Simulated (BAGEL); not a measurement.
**GaH2Br (SMILES [GaH2][Br]) at B3LYP/aug-cc-pVDZ (density fitting with qzvpp-jkfit)**

What is the energy change on altering one bond length of GaH2Br at B3LYP/aug-cc-pVDZ (density fitting with qzvpp-jkfit)? 

The results are computed with BAGEL 1.2.2.

3 further runs of the same task are left out: 2 that didn't finish, 1 set aside as unsound or not needed.

### Step 1. The system as given

GaH2Br has 4 atoms, charge 0, and is taken as a singlet. SMILES: `[GaH2][Br]`. The coordinates come from a PBE0-D4/def2-TZVP relaxation.

Bond lengths: Ga1–Br2 2.294 Å, Ga1–H3 1.557 Å, Ga1–H4 1.557 Å. Angles: Br2–Ga1–H3 115.4°, Br2–Ga1–H4 115.4°, H3–Ga1–H4 129.2°.

### Step 2. A single-point energy at B3LYP/aug-cc-pVDZ (density fitting with qzvpp-jkfit)

dft.json reads:

```json
{ "bagel" : [

{
  "title" : "molecule",
  "basis" : "aug-cc-pvdz.json",
  "df_basis" : "qzvpp-jkfit",
  "angstrom" : "true",
  "geometry" : [
    { "atom" : "Ga", "xyz" : [      -0.204200,       0.020100,      -0.098100 ] },
    { "atom" : "Br", "xyz" : [       1.883000,      -0.317000,       0.792600 ] },
    { "atom" : "H", "xyz" : [      -1.324000,      -0.909600,       0.453800 ] },
    { "atom" : "H", "xyz" : [      -0.299300,       1.146100,      -1.168600 ] }
  ]
},

{
  "title" : "ks",
  "xc_func" : "b3lyp"
},

{
  "title" : "print",
  "file" : "orbitals.molden",
  "orbitals" : "true"
}

]}
```

The basis set aug-cc-pVDZ is read from a file made from the Basis Set Exchange's data (not shown).

Run with:

```console
$ BAGEL_NUM_THREADS=1 BAGEL dft.json > dft.out
```

Output:

```text
* using 1 threads per process

  ===============================================================
  ===============================================================

  *** Geometry ***

  { "atom" : "Ga", "xyz" : [     -0.385882,      0.037983,     -0.185382 ] },
  { "atom" : "Br", "xyz" : [      3.558354,     -0.599043,      1.497797 ] },
  { "atom" : "H", "xyz" : [     -2.501997,     -1.718895,      0.857558 ] },
  { "atom" : "H", "xyz" : [     -0.565595,      2.165815,     -2.208334 ] },

  Number of auxiliary basis functions:      568

  Since a DF basis is specified, we compute 2- and 3-index integrals:
    o Being stored without compression. Storage requirement is 0.037 GB

  Number of basis functions:       90
  Number of electrons      :       68

    * METHOD: MOLECULE                             0.37

  *** Kohn-Sham DFT ***

    * Removing 5110 points whose weight is below 1.00e-10
    * Grid points: 54514

  === Nuclear Repulsion ===
   282.8276995302

       - DIIS with orbital gradients will be used.

  === KS iteration (b3lyp / aug-cc-pvdz.json) ===
      0      -4486.50079573          0.06596838           0.32
      1      -4346.90225358          0.18528663           0.31
      2      -4395.78690838          0.10817350           0.30
      3      -4482.02704466          0.05997491           0.30
      4      -4493.66519149          0.07712938           0.30
      5      -4499.55947757          0.02842446           0.30
      6      -4500.21949913          0.00935628           0.32
      7      -4500.24195545          0.00596011           0.32
      8      -4500.24468313          0.00626145           0.31
      9      -4500.26603310          0.00263453           0.30
     10      -4500.27203658          0.00017840           0.30
     11      -4500.27206113          0.00003200           0.30
     12      -4500.27206199          0.00001036           0.30
     13      -4500.27206207          0.00000113           0.30
     14      -4500.27206207          0.00000055           0.31
     15      -4500.27206207          0.00000011           0.32
     16      -4500.27206207          0.00000001           0.30
     17      -4500.27206207          0.00000000           0.30
    * SCF iteration converged.

    * Permanent dipole moment:
           (    0.660653,    -0.106657,     0.281865) a.u.

    * METHOD: KS                                   5.77

    * METHOD: PRINT                                0.02

  ===============================================================
```

Wall time 6.3 s (1 thread of Arm Neoverse V1, shared host); peak memory 0.3 GiB.

### Step 3. The distorted shape at the same level

job.json reads:

```json
{ "bagel" : [

{
  "title" : "molecule",
  "basis" : "aug-cc-pvdz.json",
  "df_basis" : "qzvpp-jkfit",
  "angstrom" : true,
  "geometry" : [
    { "atom" : "Ga", "xyz" : [   -0.175672,   -0.317676,    0.223028 ] },
    { "atom" : "Br", "xyz" : [    1.911528,   -0.654776,    1.113728 ] },
    { "atom" : "H", "xyz" : [   -1.295472,   -1.247376,    0.774928 ] },
    { "atom" : "H", "xyz" : [   -0.299300,    1.146100,   -1.168600 ] }
  ]
},
{ "title" : "ks", "xc_func" : "b3lyp" },
{ "title" : "print", "file" : "orbitals.molden", "orbitals" : true }

]}
```

The basis set aug-cc-pVDZ is read from a file made from the Basis Set Exchange's data (not shown).

Run with:

```console
$ BAGEL_NUM_THREADS=1 BAGEL job.json > job.out
```

Output:

```text
* using 1 threads per process

  ===============================================================
  ===============================================================

  *** Geometry ***

  { "atom" : "Ga", "xyz" : [     -0.331972,     -0.600321,      0.421462 ] },
  { "atom" : "Br", "xyz" : [      3.612264,     -1.237347,      2.104641 ] },
  { "atom" : "H", "xyz" : [     -2.448087,     -2.357199,      1.464402 ] },
  { "atom" : "H", "xyz" : [     -0.565595,      2.165815,     -2.208334 ] },

  Number of auxiliary basis functions:      568

  Since a DF basis is specified, we compute 2- and 3-index integrals:
    o Being stored without compression. Storage requirement is 0.037 GB

  Number of basis functions:       90
  Number of electrons      :       68

    * METHOD: MOLECULE                             0.38

  *** Kohn-Sham DFT ***

    * Removing 4826 points whose weight is below 1.00e-10
    * Grid points: 54798

  === Nuclear Repulsion ===
   279.7928297766

       - DIIS with orbital gradients will be used.

  === KS iteration (b3lyp / aug-cc-pvdz.json) ===
      0      -4486.61291663          0.06258127           0.33
      1      -4346.37480421          0.18167755           0.31
      2      -4396.86854244          0.10438623           0.31
      3      -4481.97815555          0.05458443           0.30
      4      -4491.87189716          0.05869806           0.30
      5      -4499.79487688          0.02170845           0.30
      6      -4500.15245920          0.01085146           0.31
      7      -4500.21226996          0.00600315           0.30
      8      -4500.23185522          0.00301055           0.30
      9      -4500.23796753          0.00163808           0.30
     10      -4500.24041002          0.00016624           0.30
     11      -4500.24043285          0.00003321           0.30
     12      -4500.24043360          0.00001228           0.30
     13      -4500.24043367          0.00000165           0.30
     14      -4500.24043367          0.00000039           0.30
     15      -4500.24043367          0.00000019           0.30
     16      -4500.24043367          0.00000005           0.31
     17      -4500.24043367          0.00000001           0.31
     18      -4500.24043367          0.00000000           0.31
    * SCF iteration converged.

    * Permanent dipole moment:
           (    0.586754,     0.134132,     0.038122) a.u.

    * METHOD: KS                                   6.05

    * METHOD: PRINT                                0.02

  ===============================================================
```

Run time: 6.6 s. Hardware: 1 thread of Arm Neoverse V1, shared host; peak memory 0.3 GiB.

### Step 4. What came out

At B3LYP/aug-cc-pVDZ (density fitting with qzvpp-jkfit):

| quantity | value |
| --- | --- |
| first shape: total energy | -4500.27206 Eh |
| first shape: dipole moment | 1.85 D |
| first shape: HOMO energy | -7.83 eV |
| first shape: LUMO energy | -2.23 eV |
| first shape: HOMO–LUMO gap | 5.60 eV |
| distorted shape: total energy | -4500.24043 Eh |
| distorted shape: dipole moment | 1.53 D |
| distorted shape: HOMO energy | -7.76 eV |
| distorted shape: LUMO energy | -2.31 eV |
| distorted shape: HOMO–LUMO gap | 5.45 eV |
| energy change with the Ga1–H4 bond stretched from 1.557 to 2.024 Å | 0.861 eV |

In words: With the Ga1–H4 bond stretched from 1.557 to 2.024 Å the energy rises by 0.86 eV (19.8 kcal/mol). The first shape isn't relaxed at this level, so the change isn't measured from a minimum.
